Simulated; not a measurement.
# Ionising uranium step by step, U⁴⁶⁺ to U⁶⁸⁺

One table from this session's results is given with a row withheld; the runs are named, their logs left out.

Program: a radial shooting solver on a logarithmic mesh, Libxc functionals. Level of theory: scalar-relativistic Kohn-Sham, LDA (Slater exchange, VWN5 correlation), spin-polarised, spherical densities, finite nucleus; open shells are filled with parallel spins first. These are calculated values, not measurements, unless marked.

## The atom as given

```
element             : uranium (Z = 92)
charges             : 46 to 68
first configuration : [Kr] 4d10
last configuration  : [Ar] 3d6
```

The outer shells:

U⁴⁶⁺
```
[Kr] core
4d [↑↓][↑↓][↑↓][↑↓][↑↓]
```

U⁶⁸⁺
```
[Ar] core
3d [↑↓][↑ ][↑ ][↑ ][↑ ]
```

Set-up of the first run:

Input:

```text
Z 92
configuration [Kr] 4d10
relativity scalar-relativistic
functional lda,vwn5
spin polarised
nucleus finite rms 5.8571 fm
c 137.035999084
```

Steps of the session up to this table: U⁴⁶⁺, [Kr] 4d10.

One of the session's tables, all rows but one given; the rest of the session is left out.

Radial moments (bohr):

| level | <r> | outermost maximum (interpolated) | 90 % within | nodes |
| --- | --- | --- | --- | --- |
| 2s | 0.05737 | 0.0484 | 0.0896 | 1 |
| 2p | 0.05342 | 0.0413 | 0.0874 | 0 |
| 3s | ? | ? | ? | ? |
| 3p | 0.1509 | 0.139 | 0.225 | 1 |
| 3d | 0.1370 | 0.114 | 0.211 | 0 |
| 4s | 0.3017 | 0.294 | 0.428 | 3 |
| 4p | 0.3180 | 0.310 | 0.455 | 2 |
| 4d | 0.3184 | 0.307 | 0.464 | 1 |

**Question.** Estimate the row for 3s.

The run gave: <r>: 0.1471; outermost maximum (interpolated): 0.137; 90 % within: 0.216; nodes: 2. In the column «<r>» it lies between 3d (0.1370) and 3p (0.1509).

To keep in mind: Open shells are spherical and high-spin; term and fine-structure splittings are not resolved.

Cost: 23 timed runs behind this took 0.13 to 0.2 s of wall time each (median 0.17 s), on one thread (processor not recorded).
